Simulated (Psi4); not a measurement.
# C6H10O2 (2,4-hexanedione): HF/STO-3G

Aim: the vertical ionisation energy of C6H10O2 (2,4-hexanedione) at HF/STO-3G, from 2 runs. 

Program for the calculation: Psi4 1.11.

4 further runs of the same task are left out: 1 that didn't finish, 3 set aside as unsound or not needed. Runs told in other sessions of the task aren't counted.

### 1 The molecule

The species is C6H10O2 (18 atoms), meant as a singlet with charge 0. SMILES: `CCC(=O)CC(C)=O`. The shape is that of a PBE0-D4/def2-TZVP optimisation. This is one conformer, not always the lowest.

Some bond lengths: C1–C2 1.513 Å, C2–C3 1.503 Å, C3–O4 1.205 Å, C3–C5 1.523 Å, C5–C6 1.523 Å, C6–C7 1.498 Å, C6–O8 1.205 Å, C1–H9 1.091 Å, C1–H10 1.091 Å, C1–H11 1.091 Å, C2–H12 1.097 Å, C2–H13 1.098 Å, C5–H14 1.090 Å, C5–H15 1.090 Å, C7–H16 1.094 Å, C7–H17 1.094 Å. Some angles: C1–C2–C3 114.0°, C2–C3–O4 123.5°, C2–C3–C5 115.7°, O4–C3–C5 120.8°, C3–C5–C6 107.0°, C5–C6–C7 115.9°, C5–C6–O8 120.7°, C7–C6–O8 123.4°, C1–C2–H12 112.3°, C1–C2–H13 111.6°.

### 2 The energy at HF/STO-3G

calc.dat

```
memory 2200 MB

molecule system {
  C      2.715660    -0.198110     0.597820
  C      1.608490     0.373780    -0.259560
  C      0.301860     0.542600     0.463330
  O      0.163550     0.337450     1.642900
  C     -0.885390     0.940330    -0.403210
  C     -1.571760    -0.347670    -0.837730
  C     -2.616660    -0.878480     0.095220
  O     -1.244000    -0.907030    -1.853290
  H      2.450350    -1.190540     0.965690
  H      2.900480     0.431730     1.469070
  H      3.641890    -0.280230     0.026730
  H      1.407390    -0.241900    -1.145380
  H      1.877820     1.359300    -0.661480
  H     -0.557630     1.471190    -1.296740
  H     -1.555770     1.554800     0.198170
  H     -3.479510    -0.205330     0.090770
  H     -2.228490    -0.886440     1.117640
  H     -2.928300    -1.875470    -0.209950
  symmetry c1
}

set {
  puream        true
  e_convergence 1e-09
  d_convergence 1e-08
  scf_type      pk
}

e_tot, wfn = energy('hf/STO-3G', return_wfn=True)
oeprop(wfn, 'MULLIKEN_CHARGES', 'WIBERG_LOWDIN_INDICES', 'DIPOLE', title='HF')
```

Command:

```
$ psi4 -n 1 calc.dat calc.out
```

calc.out, cut to the lines that bear on the results:

```text
[...]
  Running in c1 symmetry.
[...]
  Nuclear repulsion =  373.195529130977832
[...]
  Multiplicity = 1
[...]
  Nalpha       = 31
  Nbeta        = 31
[...]
    Number of basis functions: 50
[...]
   @RHF iter   1:  -377.62833594745359   -5.52544e+00   1.26488e-02 DIIS/ADIIS
[...]
   @RHF iter  13:  -377.91733252655195    0.00000e+00   3.57980e-09 DIIS
[...]
    Orbital Energies [Eh]
    ---------------------
    Doubly Occupied:
       1A    -20.279992     2A    -20.277333     3A    -11.130607
       4A    -11.126845     5A    -11.058492     6A    -11.057809
       7A    -11.053075     8A    -11.044464     9A     -1.343776
      10A     -1.336050    11A     -1.027113    12A     -0.997002
      13A     -0.940246    14A     -0.844297    15A     -0.704618
      16A     -0.674006    17A     -0.625280    18A     -0.615724
      19A     -0.590384    20A     -0.584779    21A     -0.555883
      22A     -0.536866    23A     -0.512134    24A     -0.502016
      25A     -0.477692    26A     -0.475193    27A     -0.470295
      28A     -0.417543    29A     -0.411640    30A     -0.333164
      31A     -0.313905
[...]
  @RHF Final Energy:  -377.91733252655195
   => Energetics <=
    Nuclear Repulsion Energy =            373.1955291309778318
    One-Electron Energy =               -1257.5892759549988114
    Two-Electron Energy =                 506.4764142974690913
    Total Energy =                       -377.9173325265519452
[...]
 Multipole Moments:
 ------------------------------------------------------------------------------------
     Multipole            Electronic (a.u.)      Nuclear  (a.u.)        Total (a.u.)
 ------------------------------------------------------------------------------------
 L = 1.  Multiply by 2.5417464519 to convert [e a0] to [Debye]
 Dipole X            :         -3.2406342            3.1646040           -0.0760301
 Dipole Y            :         -0.0272283            0.4370081            0.4097798
 Dipole Z            :         -1.1614723            1.0894441           -0.0720282
 Magnitude           :                                                    0.4229517
[...]
  Mulliken Charges: (a.u.)
   Center  Symbol    Alpha    Beta     Spin     Total
       1     C     3.08635  3.08635  0.00000 -0.17270
       2     C     3.06278  3.06278  0.00000 -0.12555
       3     C     2.89482  2.89482  0.00000  0.21035
       4     O     4.11799  4.11799  0.00000 -0.23598
       5     C     3.08047  3.08047  0.00000 -0.16094
       6     C     2.89281  2.89281  0.00000  0.21438
       7     C     3.10442  3.10442  0.00000 -0.20883
       8     O     4.11615  4.11615  0.00000 -0.23230
       9     H     0.46775  0.46775  0.00000  0.06449
      10     H     0.46672  0.46672  0.00000  0.06657
      11     H     0.46874  0.46874  0.00000  0.06252
[...]
```

Run time: 5.4 s. Hardware: 1 thread of Intel Xeon Platinum 8259CL at 2.50GHz (Skylake/Cascade Lake), shared host; peak memory 0.19 GiB.

### 3 The doublet cation: energy and forces at UHF/STO-3G

c6h10o2.xyz

```xyz
18
C6H10O2
C      2.715660    -0.198110     0.597820
C      1.608490     0.373780    -0.259560
C      0.301860     0.542600     0.463330
O      0.163550     0.337450     1.642900
C     -0.885390     0.940330    -0.403210
C     -1.571760    -0.347670    -0.837730
C     -2.616660    -0.878480     0.095220
O     -1.244000    -0.907030    -1.853290
H      2.450350    -1.190540     0.965690
H      2.900480     0.431730     1.469070
H      3.641890    -0.280230     0.026730
H      1.407390    -0.241900    -1.145380
H      1.877820     1.359300    -0.661480
H     -0.557630     1.471190    -1.296740
H     -1.555770     1.554800     0.198170
H     -3.479510    -0.205330     0.090770
H     -2.228490    -0.886440     1.117640
H     -2.928300    -1.875470    -0.209950
```

c6h10o2.py

```python
import psi4

psi4.set_memory('2200 MB')
psi4.set_num_threads(1)
psi4.core.set_output_file('psi4.out', False)

with open('c6h10o2.xyz') as f:
    atoms = ''.join(f.readlines()[2:])
m = psi4.geometry('1 2\n' + atoms + 'symmetry c1\nno_reorient\nno_com')

psi4.set_options(dict(reference='uhf', puream=True, e_convergence=1e-09, d_convergence=1e-08, scf_type='pk', maxiter=100))

e_tot, wfn = psi4.gradient("hf/STO-3G", molecule=m, return_wfn=True)
print('gradient / Eh bohr^-1')
print(e_tot.np.round(6))
print(f'energy = {wfn.energy():.10f} Eh')
```

Command:

```
$ python c6h10o2.py
```

psi4.out, cut to the lines that bear on the results:

```text
[...]
  Running in c1 symmetry.
[...]
  Nuclear repulsion =  373.195529130977832
[...]
  Multiplicity = 2
[...]
  Nalpha       = 31
  Nbeta        = 30
[...]
    Number of basis functions: 50
[...]
   @UHF iter   1:  -377.33705262442311   -5.23416e+00   1.36079e-02 DIIS/ADIIS
[...]
   @UHF iter  29:  -377.67520030300847   -8.52651e-13   7.19936e-09 DIIS
[...]
   @S^2 Observed:                1.223113375E+00
[...]
  @UHF Final Energy:  -377.67520030300847
   => Energetics <=
    Nuclear Repulsion Energy =            373.1955291309778318
    One-Electron Energy =               -1242.2545373213858966
    Two-Electron Energy =                 491.3838078873996551
    Total Energy =                       -377.6752003030084666
  UHF NO Occupations:
  HONO-2 :   29  A 1.9655846
  HONO-1 :   30  A 1.7804726
  HONO-0 :   31  A 1.0000000
  LUNO+0 :   32  A 0.2195274
  LUNO+1 :   33  A 0.0344154
[...]
  -Total Gradient:
     Atom            X                  Y                   Z
    ------   -----------------  -----------------  -----------------
       1       -0.017558106571     0.012944025522    -0.020013998310
       2       -0.015950156423    -0.006254102870     0.041803265909
       3       -0.018928056344    -0.012811675214     0.087236896084
       4        0.020548057305     0.018733937109    -0.112149706930
       5        0.011260859061    -0.031942861947     0.009743725263
       6        0.032859254845    -0.042124157884    -0.086235974300
       7        0.024746440177     0.009702068168    -0.025718519073
       8       -0.037967137456     0.052217096757     0.102259646508
       9       -0.001456149508    -0.002833524573     0.003176593895
      10       -0.000040307307     0.000396107636     0.004602404783
      11        0.005641790960    -0.001554917838    -0.000827527992
      12       -0.002578215432     0.000673467879    -0.005810601185
[...]
```

The script printed:

```text
gradient / Eh bohr^-1
[[-1.7558e-02  1.2944e-02 -2.0014e-02]
 [-1.5950e-02 -6.2540e-03  4.1803e-02]
 [-1.8928e-02 -1.2812e-02  8.7237e-02]
 [ 2.0548e-02  1.8734e-02 -1.1215e-01]
 [ 1.1261e-02 -3.1943e-02  9.7440e-03]
 [ 3.2859e-02 -4.2124e-02 -8.6236e-02]
 [ 2.4746e-02  9.7020e-03 -2.5719e-02]
 [-3.7967e-02  5.2217e-02  1.0226e-01]
 [-1.4560e-03 -2.8340e-03  3.1770e-03]
 [-4.0000e-05  3.9600e-04  4.6020e-03]
 [ 5.6420e-03 -1.5550e-03 -8.2800e-04]
 [-2.5780e-03  6.7300e-04 -5.8110e-03]
 [ 6.5600e-04  2.1460e-03 -4.7210e-03]
 [-4.7890e-03 -4.9230e-03 -4.2330e-03]
 [ 6.0260e-03  9.2000e-04  5.3490e-03]
 [-2.4940e-03  1.8440e-03  3.1350e-03]
 [ 4.3000e-04  3.5110e-03  4.5540e-03]
 [-4.0700e-04 -6.4400e-04 -2.1490e-03]]
energy = -377.6752003030 Eh
```

It took 8.7 s on 1 thread of Intel Xeon Platinum 8259CL at 2.50GHz (Skylake/Cascade Lake), shared host; peak memory 0.19 GiB.

### 4 Outcome

Level: HF/STO-3G.

```
                                          quantity          value
                     singlet C6H10O2: total energy  -377.91733 Eh
                    singlet C6H10O2: dipole moment         1.08 D
                      singlet C6H10O2: HOMO energy       -8.54 eV
                      singlet C6H10O2: LUMO energy        7.30 eV
                    singlet C6H10O2: HOMO–LUMO gap       15.84 eV
                      doublet cation: total energy  -377.67520 Eh
doublet cation: HOMO energy (highest over α and β)      -12.62 eV
 doublet cation: LUMO energy (lowest over α and β)       -4.91 eV
                              doublet cation: ⟨S²⟩          1.223
          doublet cation: largest force on an atom     6.219 eV/Å
vertical ionisation energy (to the doublet cation)       6.589 eV
```

The vertical ionisation energy comes to 6.59 eV (636 kJ/mol). The negative HOMO energy of the first species, 8.54 eV, lies 1.95 eV above that difference. In a minimal basis such a difference can be off by several eV, whatever the method. ⟨S²⟩ (doublet cation) is 1.22 where a pure doublet has 0.75: the reference is spin-contaminated.
